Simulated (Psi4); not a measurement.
# [SiF5]− (SMILES F[Si-](F)(F)(F)F) at MP2/may-cc-pVTZ (density fitting, density fitting for correlation, sweep point 7)

What is the vertical ionisation energy of [SiF5]− at MP2/may-cc-pVTZ (density fitting, density fitting for correlation, sweep point 7)? 

The calculation is run with Psi4 1.11.

## Step 1: Starting point

[SiF5]−: 6 atoms, total charge -1, spin state singlet. SMILES: `F[Si-](F)(F)(F)F`. Geometry: relaxed at PBE0-D4/def2-TZVPD.

Bond lengths: F1–Si2 1.669 Å, Si2–F3 1.628 Å, Si2–F4 1.628 Å, Si2–F5 1.669 Å, Si2–F6 1.627 Å. Angles: F1–Si2–F3 90.0°, F1–Si2–F4 90.0°, F1–Si2–F5 180.0°, F1–Si2–F6 90.0°, F3–Si2–F4 120.0°, F3–Si2–F5 90.0°, F3–Si2–F6 120.0°, F4–Si2–F5 90.0°, F4–Si2–F6 120.0°, F5–Si2–F6 90.0°.

## Step 2: A single-point energy at MP2/may-cc-pVTZ (density fitting, density fitting for correlation, sweep point 7)

f5si.py

```python
import psi4

psi4.set_memory('1600 MB')
psi4.set_num_threads(1)
psi4.core.set_output_file('f5si.out', False)

mol = psi4.geometry("""
-1 1
F     -1.35474466    -2.09003709     1.93413469
Si     0.00000000     0.00000000     0.00000000
F     -2.77166131     1.10265519    -0.74908744
F      1.23115657    -2.30244231    -1.62554241
F      1.35398877     2.08965915    -1.93507955
F      1.54107165     1.20016506     2.37538574
units bohr
symmetry c1
""")

psi4.set_options({
    'basis': 'may-cc-pVTZ',
    'puream': True,
    'scf_type': 'df',
    'num_frozen_docc': 10,
})

e_tot, wfn = psi4.energy("mp2", return_wfn=True)
print('E =', round(e_tot, 9))
```

Run with:

```console
$ python f5si.py
```

f5si.out:

```text
=> Loading Basis Set <=

    Name: MAY-CC-PVTZ
    Role: ORBITAL
    Keyword: BASIS

         ---------------------------------------------------------
                                   SCF
                              RHF Reference
                        1 Threads,   1525 MiB Core
         ---------------------------------------------------------

  ==> Geometry <==

    Molecular point group: c1
    Full point group: C1

    Geometry (in Bohr), charge = -1, multiplicity = 1:

       Center              X                  Y                   Z               Mass
    ------------   -----------------  -----------------  -----------------  -----------------
         F           -1.354715463049    -2.090037090000     1.934163885406    18.998403162730
         SI           0.000029196951     0.000000000000     0.000029195406    27.976926534650
         F           -2.771632113049     1.102655190000    -0.749058244594    18.998403162730
         F            1.231185766951    -2.302442310000    -1.625513214594    18.998403162730
         F            1.354017966951     2.089659150000    -1.935050354594    18.998403162730
         F            1.541100846951     1.200165060000     2.375414935406    18.998403162730

  Running in c1 symmetry.

  Rotational constants: A =      0.11167  B =      0.09300  C =      0.09297 [cm^-1]
  Rotational constants: A =   3347.67523  B =   2788.00934  C =   2787.25708 [MHz]
  Nuclear repulsion =  371.609766916159685

  Charge       = -1
  Multiplicity = 1
  Electrons    = 60
  Nalpha       = 30
  Nbeta        = 30

  ==> Algorithm <==

  SCF Algorithm Type is DF.
  DIIS enabled.
  MOM disabled.
  Fractional occupation disabled.
  Guess Type is SAD.
  Energy threshold   = 1.00e-08
  Density threshold  = 1.00e-08
  Integral threshold = 1.00e-12

  ==> Primary Basis <==

  Basis Set: MAY-CC-PVTZ
    Blend: MAY-CC-PVTZ
    Number of shells: 74
    Number of basis functions: 208
    Number of Cartesian functions: 238
    Spherical Harmonics?: true
    Max angular momentum: 3

   => Loading Basis Set <=

    Name: (MAY-CC-PVTZ AUX)
    Role: JKFIT
    Keyword: DF_BASIS_SCF

  ==> Integral Setup <==

  DFHelper Memory: AOs need 0.190 GiB; user supplied 1.118 GiB.
  SCF_SUBTYPE=INCORE selected. In-core MEM_DF algorithm will be used.
  Using in-core AOs.

  ==> MemDFJK: Density-Fitted J/K Matrices <==

    J tasked:                   Yes
    K tasked:                   Yes
    wK tasked:                   No
    Memory [MiB]:              1144
    Algorithm:                 Core
    Schwarz Cutoff:           1E-12
    Mask sparsity (%):       2.8615
    Fitting Condition:        1E-10

   => Auxiliary Basis Set <=

  Basis Set: (MAY-CC-PVTZ AUX)
    Blend: MAY-CC-PVTZ-JKFIT
    Number of shells: 180
    Number of basis functions: 570
    Number of Cartesian functions: 685
    Spherical Harmonics?: true
    Max angular momentum: 4

  Minimum eigenvalue in the overlap matrix is 3.0959951010E-04.
  Reciprocal condition number of the overlap matrix is 3.6052232719E-05.
    Using symmetric orthogonalization.

  ==> Pre-Iterations <==

  SCF Guess: Superposition of Atomic Densities via on-the-fly atomic UHF (no occupation information).

   -------------------------
    Irrep   Nso     Nmo
   -------------------------
     A        208     208
   -------------------------
    Total     208     208
   -------------------------

  ==> Iterations <==

                           Total Energy        Delta E     RMS |[F,P]|

   @DF-RHF iter SAD:  -785.10352140730890   -7.85104e+02   0.00000e+00
   @DF-RHF iter   1:  -786.56832615109693   -1.46480e+00   3.38004e-03 ADIIS/DIIS
   @DF-RHF iter   2:  -786.66667799664867   -9.83518e-02   2.21508e-03 ADIIS/DIIS
   @DF-RHF iter   3:  -786.71609842863313   -4.94204e-02   1.03193e-04 ADIIS/DIIS
   @DF-RHF iter   4:  -786.71643179881301   -3.33370e-04   2.12001e-05 DIIS
   @DF-RHF iter   5:  -786.71644572568857   -1.39269e-05   5.69174e-06 DIIS
   @DF-RHF iter   6:  -786.71644685204558   -1.12636e-06   1.69841e-06 DIIS
   @DF-RHF iter   7:  -786.71644691799452   -6.59489e-08   6.73614e-07 DIIS
   @DF-RHF iter   8:  -786.71644692566974   -7.67523e-09   8.45195e-08 DIIS
   @DF-RHF iter   9:  -786.71644692584380   -1.74055e-10   1.79327e-08 DIIS
   @DF-RHF iter  10:  -786.71644692585244   -8.64020e-12   2.83642e-09 DIIS
  Energy and wave function converged.

  ==> Post-Iterations <==

    Orbital Energies [Eh]
    ---------------------

    Doubly Occupied:

       1A    -68.710467     2A    -26.091785     3A    -26.091733
       4A    -26.091726     5A    -26.055548     6A    -26.055546
       7A     -6.034501     8A     -4.145273     9A     -4.145269
      10A     -4.143050    11A     -1.420933    12A     -1.387415
      13A     -1.387377    14A     -1.353725    15A     -1.336999
      16A     -0.619909    17A     -0.539201    18A     -0.539194
      19A     -0.534967    20A     -0.501080    21A     -0.501069
      22A     -0.471424    23A     -0.471385    24A     -0.443319
      25A     -0.438469    26A     -0.420768    27A     -0.412794
      28A     -0.412792    29A     -0.392955    30A     -0.392910

    Virtual:

      31A      0.174198    32A      0.174335    33A      0.174338
      34A      0.206034    35A      0.310984    36A      0.310986
      37A      0.322075    38A      0.355560    39A      0.393680
      40A      0.393694    41A      0.396917    42A      0.396925
      43A      0.405422    44A      0.413365    45A      0.437323
      46A      0.438225    47A      0.438230    48A      0.459064
      49A      0.467723    50A      0.467779    51A      0.548882
      52A      0.549017    53A      0.601124    54A      0.646889
      55A      0.646897    56A      0.653915    57A      0.671469
      58A      0.749143    59A      0.778586    60A      0.778651
      61A      0.801269    62A      0.801287    63A      0.869860
      64A      0.886503    65A      1.106074    66A      1.106115
      67A      1.135461    68A      1.310802    69A      1.310955
      70A      1.368717    71A      1.380676    72A      1.380678
      73A      1.382803    74A      1.397988    75A      1.398007
      76A      1.444673    77A      1.444678    78A      1.449399
      79A      1.455685    80A      1.455705    81A      1.470119
      82A      1.533595    83A      1.534077    84A      1.534180
      85A      1.603392    86A      1.603399    87A      1.616705
      88A      1.616736    89A      1.640628    90A      1.654547
      91A      1.743417    92A      1.743569    93A      2.002533
      94A      2.024015    95A      2.282063    96A      2.282227
      97A      2.355566    98A      2.379345    99A      2.428344
     100A      2.482431   101A      2.482495   102A      2.524993
     103A      2.525046   104A      2.564887   105A      2.565019
     106A      2.583964   107A      2.619029   108A      2.619238
     109A      2.815264   110A      2.815343   111A      2.936682
     112A      2.937062   113A      2.950052   114A      2.986859
     115A      3.181690   116A      3.185696   117A      3.185768
     118A      3.198809   119A      3.334731   120A      3.334870
     121A      3.439075   122A      3.439201   123A      3.513089
     124A      3.708028   125A      3.881721   126A      3.881996
     127A      4.111349   128A      4.830951   129A      5.509977
     130A      5.509993   131A      5.518285   132A      5.518357
     133A      5.558122   134A      5.563907   135A      5.563931
     136A      5.564231   137A      5.564272   138A      5.572907
     139A      5.791669   140A      5.837631   141A      5.837905
     142A      6.368614   143A      6.615379   144A      7.558522
     145A      7.559265   146A      7.559277   147A      7.565113
     148A      7.565151   149A      7.577308   150A      7.577320
     151A      7.584688   152A      7.584710   153A      7.586821
     154A      7.590441   155A      7.590484   156A      7.594801
     157A      7.603383   158A      7.603399   159A      7.615111
     160A      7.618097   161A      7.620213   162A      7.623016
     163A      7.624685   164A      7.624692   165A      7.629846
     166A      7.639110   167A      7.689243   168A      7.691352
     169A      7.691359   170A      7.692167   171A      7.692179
     172A      7.709173   173A      7.714778   174A      7.752534
     175A      7.752537   176A      7.753349   177A      7.753383
     178A      7.809815   179A      9.057376   180A      9.095110
     181A      9.095114   182A      9.095998   183A      9.096036
     184A      9.178695   185A      9.178762   186A      9.203967
     187A      9.204119   188A      9.244559   189A      9.292216
     190A      9.292263   191A      9.359270   192A      9.393774
     193A      9.394037   194A      9.637360   195A      9.637378
     196A      9.658681   197A      9.658790   198A      9.682615
     199A      9.682699   200A      9.682769   201A      9.749893
     202A      9.776207   203A      9.899735   204A     12.222679
     205A     12.223541   206A     12.712154   207A     12.712607
     208A     13.806762

    Final Occupation by Irrep:
              A
    DOCC [    30 ]
    NA   [    30 ]
    NB   [    30 ]

  @DF-RHF Final Energy:  -786.71644692585244

   => Energetics <=

    Nuclear Repulsion Energy =            371.6097669161596855
    One-Electron Energy =               -1853.5652594129596764
    Two-Electron Energy =                 695.2390455709474963
    Total Energy =                       -786.7164469258524377

Computation Completed

Properties will be evaluated at   0.000000,   0.000000,   0.000000 [a0]

Properties computed using the SCF density matrix

 Multipole Moments:

 ------------------------------------------------------------------------------------
     Multipole            Electronic (a.u.)      Nuclear  (a.u.)        Total (a.u.)
 ------------------------------------------------------------------------------------

 L = 1.  Multiply by 2.5417464519 to convert [e a0] to [Debye]
 Dipole X            :          0.0001458            0.0000218            0.0001676
 Dipole Y            :          0.0000822            0.0000000            0.0000822
 Dipole Z            :          0.0002155            0.0000218            0.0002373
 Magnitude           :                                                    0.0003019

 ------------------------------------------------------------------------------------

	total time  =          3 seconds =       0.05 minutes

  //>>>>>>>>>>>>>>>>>>>>>>>>>>>>>>>>>>>//
  //               DFMP2               //
  //<<<<<<<<<<<<<<<<<<<<<<<<<<<<<<<<<<<//

   => Loading Basis Set <=

    Name: (MAY-CC-PVTZ AUX)
    Role: RIFIT
    Keyword: DF_BASIS_MP2

	 --------------------------------------------------------
	                          DF-MP2
	      2nd-Order Density-Fitted Moller-Plesset Theory
	              RMP2 Wavefunction,   1 Threads

	 --------------------------------------------------------

   => Auxiliary Basis Set <=

  Basis Set: (MAY-CC-PVTZ AUX)
    Blend: MAY-CC-PVTZ-RI
    Number of shells: 165
    Number of basis functions: 581
    Number of Cartesian functions: 721
    Spherical Harmonics?: true
    Max angular momentum: 4

	 --------------------------------------------------------
	                 NBF =   208, NAUX =   581
	 --------------------------------------------------------
	   CLASS    FOCC     OCC    AOCC    AVIR     VIR    FVIR
	   PAIRS      10      30      20     178     178       0
	 --------------------------------------------------------

	-----------------------------------------------------------
	 ==================> DF-MP2 Energies <====================
	-----------------------------------------------------------
	 Reference Energy          =    -786.7164469258524377 [Eh]
	 Singles Energy            =      -0.0000000000000000 [Eh]
	 Same-Spin Energy          =      -0.3732966149519625 [Eh]
	 Opposite-Spin Energy      =      -1.0237268871638598 [Eh]
	 Correlation Energy        =      -1.3970235021158224 [Eh]
	 Total Energy              =    -788.1134704279683092 [Eh]
	-----------------------------------------------------------
	 ================> DF-SCS-MP2 Energies <==================
	-----------------------------------------------------------
	 SCS Same-Spin Scale       =       0.3333333333333333 [-]
	 SCS Opposite-Spin Scale   =       1.2000000000000000 [-]
	 SCS Same-Spin Energy      =      -0.1244322049839875 [Eh]
	 SCS Opposite-Spin Energy  =      -1.2284722645966317 [Eh]
	 SCS Correlation Energy    =      -1.3529044695806192 [Eh]
	 SCS Total Energy          =    -788.0693513954330456 [Eh]
	-----------------------------------------------------------

	total time  =          2 seconds =       0.03 minutes
```

Standard output:

```text
E = -788.113470428
```

Run time: 6.3 s. Hardware: 1 thread of Intel Xeon at 2.60GHz (Ice Lake), shared host; peak memory 0.49 GiB.

[end of part 1 of 2]
